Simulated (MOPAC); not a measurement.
# KOH (SMILES [OH][K]): MNDO

What is the vertical ionisation energy of KOH at MNDO? 

The calculation is run with MOPAC 23.2.5.

5 further runs of the same task are left out: 5 set aside as unsound or not needed.

## (1) The structure to begin with

KOH has 3 atoms, charge 0, and is taken as a singlet. As SMILES, `[OH][K]`. The shape was relaxed beforehand at MNDO.

Bond lengths: O1–K2 2.307 Å, O1–H3 0.932 Å. Angles: K2–O1–H3 180.0°.

## (2) Vibrational wavenumbers at MNDO

Input file mol.mop:

```
MNDO FORCE THERMO(298,398,100) THREADS=1 AUX(PRECISION=6)
HKO charge 0
[OH][K]
O     -0.417982 +1     0.052477 +1    -0.220888 +1
K      1.596559 +1    -0.319176 +1     0.839639 +1
H     -1.232395 +1     0.202325 +1    -0.649194 +1
```

The run is started by

```sh
mopac mol.mop
```

mol.out:

```text
MOPAC v23.2.5
MNDO CALCULATION RESULTS
[...]
           Empirical Formula: H O K  =     3 atoms
      MOLECULAR POINT GROUP   :   C*v
[...]
 DIPOLE           X         Y         Z       TOTAL
 POINT-CHG.     6.626     0.000     0.000     6.626
 HYBRID         0.202     0.000     0.000     0.202
 SUM            6.829     0.001     0.000     6.829
          GRADIENT NORM =   0.04108
[...]
          ZERO POINT ENERGY       8.101 KCAL/MOL
[...]
 FREQUENCY           464.42         O 1 -- K 2         +51.9% (198.1%)    100.0%
[...]
 FREQUENCY           530.40         O 1 -- H 3         +55.2% ( 99.6%)      0.0%
[...]
 FREQUENCY          4141.71         O 1 -- H 3         +52.9% (100.0%)    100.0%
[...]
   TEMP. (K)   PARTITION FUNCTION   H.O.F.    ENTHALPY  HEAT CAPACITY ENTROPY
                                   KCAL/MOL   CAL/MOLE    CAL/K/MOL  CAL/K/MOL
 298.00  VIB.     0.1314D+01                   411.6797     3.6928     1.9241
         ROT.     0.8226D+03                   592.1869     1.9872    15.3261
         INT.     0.1081D+04                  1003.8666     5.6800    17.2502
         TRA.     0.4063D+27                  1480.4672     4.9680    37.9930
         TOT.                      -57.003    2484.3338    10.6480    55.2433
 298.00  VIB.     0.1314D+01                   411.6797     3.6928     1.9241
         ROT.     0.8226D+03                   592.1869     1.9872    15.3261
[...]
           FORCE CONSTANT IN CARTESIAN COORDINATES (Millidynes/A)
    ATOM   CHEMICAL       X               Y               Z
   NUMBER   SYMBOL  FORCE CONSTANT  FORCE CONSTANT  FORCE CONSTANT
      1       O       10.719707        0.287976        0.287976
      2       K        1.507272        0.024258        0.024258
      3       H        9.600488        0.148448        0.148448
[...]
 * JOB ENDED NORMALLY *
[...]
```

It took 0.04 s on 1 thread of Arm Neoverse V1, shared host.

## (3) The doublet cation: the energy at MNDO

Input file run.mop:

```
MNDO DOUBLET CHARGE=1 DISP 1SCF AUX(PRECISION=9) THREADS=1


O     -0.417982 +1     0.052477 +1    -0.220888 +1
K      1.596559 +1    -0.319176 +1     0.839639 +1
H     -1.232395 +1     0.202325 +1    -0.649194 +1
```

The run is started by

```sh
mopac run.mop
```

run.out:

```text
MOPAC v23.2.5
MNDO CALCULATION RESULTS
[...]
           Empirical Formula: H O K  =     3 atoms
      MOLECULAR POINT GROUP   :   C*v
[...]
     SCF FIELD WAS ACHIEVED
[...]
                              SUM =         80.41158 KCAL/MOL = FINAL HEAT OF FORMATION
          TOTAL ENERGY            =       -335.69892 EV
          ELECTRONIC ENERGY       =       -438.30898 EV
          CORE-CORE REPULSION     =        102.61006 EV
          COSMO AREA              =        135.99 SQUARE ANGSTROMS
          COSMO VOLUME            =        145.73 CUBIC ANGSTROMS
          IONIZATION POTENTIAL    =         17.196396 EV
          ALPHA SOMO LUMO (EV)    =        -18.060 -3.105
          BETA  SOMO LUMO (EV)    =        -17.196 -5.320
          NO. OF ALPHA ELECTRONS  =          4
          NO. OF BETA  ELECTRONS  =          3
          MOLECULAR WEIGHT        =         56.1056         POINT GROUP:  C*v
[...]
                             CARTESIAN COORDINATES
   1    O       -0.417982000     0.052477000    -0.220888000
   2    K        1.596559000    -0.319176000     0.839639000
   3    H       -1.232395000     0.202325000    -0.649194000
           Empirical Formula: H O K  =     3 atoms
      MOLECULAR POINT GROUP   :   C*v
[...]
              NET ATOMIC CHARGES AND DIPOLE CONTRIBUTIONS
  ATOM NO.   TYPE          CHARGE      No. of ELECS.   s-Pop       p-Pop
    1          O          -0.086472        6.0865     1.82840     4.25807
    2          K           0.879340        0.1207     0.01778     0.10288
    3          H           0.207132        0.7929     0.79287
 DIPOLE           X         Y         Z       TOTAL
 POINT-CHG.     1.026    -0.190     0.540     1.175
 HYBRID        -0.057     0.010    -0.029     0.065
 SUM            0.969    -0.179     0.511     1.110
[...]
                    (S**2)  =    0.752042
[...]
 * JOB ENDED NORMALLY *
[...]
```

Wall time 0.02 s (1 thread of Arm Neoverse V1, shared host).

## (4) Results

At MNDO:

| quantity | value |
| --- | --- |
| run 2, MNDO: heat of formation | -57.0 kcal/mol |
| doublet cation: total energy | -12.33671 Eh |
| doublet cation: HOMO energy (over α and β) | -17.20 eV |
| doublet cation: LUMO energy (over α and β) | -5.32 eV |
| doublet cation: heat of formation | 80.4 kcal/mol |
| doublet cation: ⟨S²⟩ | 0.752 |
| vertical ionisation energy (to the doublet cation) | 5.959 eV |

**Reading.** Removing an electron at fixed nuclei costs 5.96 eV (575 kJ/mol).
